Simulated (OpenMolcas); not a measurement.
# C, step by step

Aim: a series of 9 runs (UHF/cc-pVTZ, CASSCF(4,4)/cc-pVTZ, CASPT2(4,4)/cc-pVTZ, CASPT2[IPEA 0](4,4)/cc-pVTZ, SC-NEVPT2(4,4)/cc-pVTZ, PC-NEVPT2(4,4)/cc-pVTZ, MC-PDFT[tPBE](4,4)/cc-pVTZ, MC-PDFT[ftPBE](4,4)/cc-pVTZ, and more) of C. 

The calculation is run with OpenMolcas 26.06.

36 further runs of the same task are left out: 36 set aside as unsound or not needed.

### 1 The energy at UHF/cc-pVTZ (run 1)

Contents of step1.input:

```
&GATEWAY
  BasLib=$CurrDir
  Coord
  1
  angstrom
  C        0.000000       0.000000       0.000000
  Basis=cc-pVTZ
  Group=NoSym

&SEWARD

&SCF
  UHF
  Spin=3
  PrOrbitals=1
```

The basis set cc-pVTZ is read from a file made from the Basis Set Exchange's data (not shown).

On the command line:

```console
$ export MOLCAS_MEM=1860
$ pymolcas step1.input > step1.log
```

Standard output:

```text
--- Start Module: gateway ---
[...]
--- Stop Module: gateway /rc=_RC_ALL_IS_WELL_ ---
--- Start Module: seward ---
[...]
      Basis functions           30
--- Stop Module: seward /rc=_RC_ALL_IS_WELL_ ---
--- Start Module: scf ---
[...]
       Convergence after  19 Iterations
[...]
::    Total SCF energy                                -37.6915691728
[...]
      Total spin, S                                     1.0030092566
[...]
      Total electronic charge=    6.000000
      Total            charge=   -0.000000
[...]
      Dipole Moment (debye):
      Origin of the operator (angstrom)=    0.0000    0.0000    0.0000
                   X= -7.9916E-16               Y= -2.5259E-15               Z=  2.1746E-15           Total=  3.4275E-15
      Quadrupole Moment (debye*angstrom):
[...]
--- Stop Module: scf /rc=_RC_ALL_IS_WELL_ ---
[...]
```

It took 1.6 s on 1 thread of Arm Neoverse V2, shared host; peak memory 0.37 GiB.

### 2 The C atom: a single-point energy at CASSCF(4,4)/cc-pVTZ (run 2)

Contents of step2.input:

```
* C CASSCF
>>> EXPORT MOLCAS_PRINT=2

&GATEWAY
  BasLib=$CurrDir
  Coord
  1
  angstrom
  C        0.000000       0.000000       0.000000
  Basis=cc-pVTZ
  Group=NoSym

&SEWARD

&RASSCF
  FileOrb=$CurrDir/step1.UnaOrb
  Spin=3
  Nactel=4 0 0
  Inactive=1
  Ras2=4
  OrbListing=Few
  OrbAppear=Compact
```

The basis set cc-pVTZ is read from a file made from the Basis Set Exchange's data (not shown).

Run the same way, it converges to -37.69664 Eh (log not shown).

Run 3 isn't shown in full; the table further down has it.

### 3 The C atom: a single-point energy at CASPT2[IPEA 0](4,4)/cc-pVTZ (run 4)

Contents of step4.inp:

```
* C CASPT2
&GATEWAY
BasLib=$CurrDir
Coord
1
angstrom
C        0.000000       0.000000       0.000000
Basis=cc-pVTZ
Group=NoSym
&SEWARD
&RASSCF
FileOrb=$CurrDir/step2.RasOrb
Spin=3
Nactel=4 0 0
Inactive=1
Ras2=4
OrbListing=Few
OrbAppear=Compact
&CASPT2
IPEA=0
Imaginary=0.1
Frozen=1
```

The basis set cc-pVTZ is read from a file made from the Basis Set Exchange's data (not shown).

Run the same way, it converges to -37.76664 Eh (log not shown).

Runs 5 to 8 aren't shown in full; the table further down has their settings and results.

### 4 The C atom: the energy at MRCI(4,4)/cc-pVTZ (run 9)

Contents of step9.inp:

```
&GATEWAY
BasLib=$CurrDir
Coord
1
angstrom
C        0.000000       0.000000       0.000000
Basis=cc-pVTZ
Group=NoSym
&SEWARD
&RASSCF
FileOrb=$CurrDir/step2.RasOrb
Spin=3
Nactel=4 0 0
Inactive=1
Ras2=4
OrbListing=Few
OrbAppear=Compact
&MOTRA
LumOrb
Frozen=1
&GUGA
Electrons=4
Spin=3
Inactive=0
Active=4
CIAll=1
&MRCI
SDCI
```

The basis set cc-pVTZ is read from a file made from the Basis Set Exchange's data (not shown).

Run the same way, it converges to -37.77923 Eh (log not shown).

### 5 The series

| run | level | active rule | inactive | energy (Eh) | dipole moment (D) of the reference | wall time |
| --- | --- | --- | --- | --- | --- | --- |
| 1 | UHF/cc-pVTZ | – | – | -37.691569 | 0.00 | 1.6 s |
| 2 | CASSCF(4,4)/cc-pVTZ | full valence | 1 | -37.696637 | 0.00 | 1.4 s |
| 3 | CASPT2(4,4)/cc-pVTZ | full valence | 1 | -37.761740 | 0.00 | 1.4 s |
| 4 | CASPT2[IPEA 0](4,4)/cc-pVTZ | full valence | 1 | -37.766644 | 0.00 | 1.5 s |
| 5 | SC-NEVPT2(4,4)/cc-pVTZ | full valence | 1 | -37.754972 | 0.00 | 1.5 s |
| 6 | PC-NEVPT2(4,4)/cc-pVTZ | full valence | 1 | -37.755178 | 0.00 | 1.5 s |
| 7 | MC-PDFT[tPBE](4,4)/cc-pVTZ | full valence | 1 | -37.788871 | 0.00 | 1.6 s |
| 8 | MC-PDFT[ftPBE](4,4)/cc-pVTZ | full valence | 1 | -37.802528 | 0.00 | 1.6 s |
| 9 | MRCI(4,4)/cc-pVTZ | full valence | 1 | -37.779228 | 0.00 | 1.6 s |

### 6 What came out

| quantity | value |
| --- | --- |
| C atom, run 9: total energy | -37.77923 Eh |
| C atom, run 9: dipole moment (CASSCF density) | 0.00 D |

Below the UHF energy at the same shape and in the same basis (cc-pVTZ): CASSCF(4,4) -5.1 mEh; CASPT2(4,4) -70.2 mEh; CASPT2[IPEA 0](4,4) -75.1 mEh; SC-NEVPT2(4,4) -63.4 mEh; PC-NEVPT2(4,4) -63.6 mEh; MRCI(4,4) -87.7 mEh. Active-space methods hold only the correlation inside their space unless a perturbation or CI step follows. All runs together took 14 s, the longest 1.6 s.
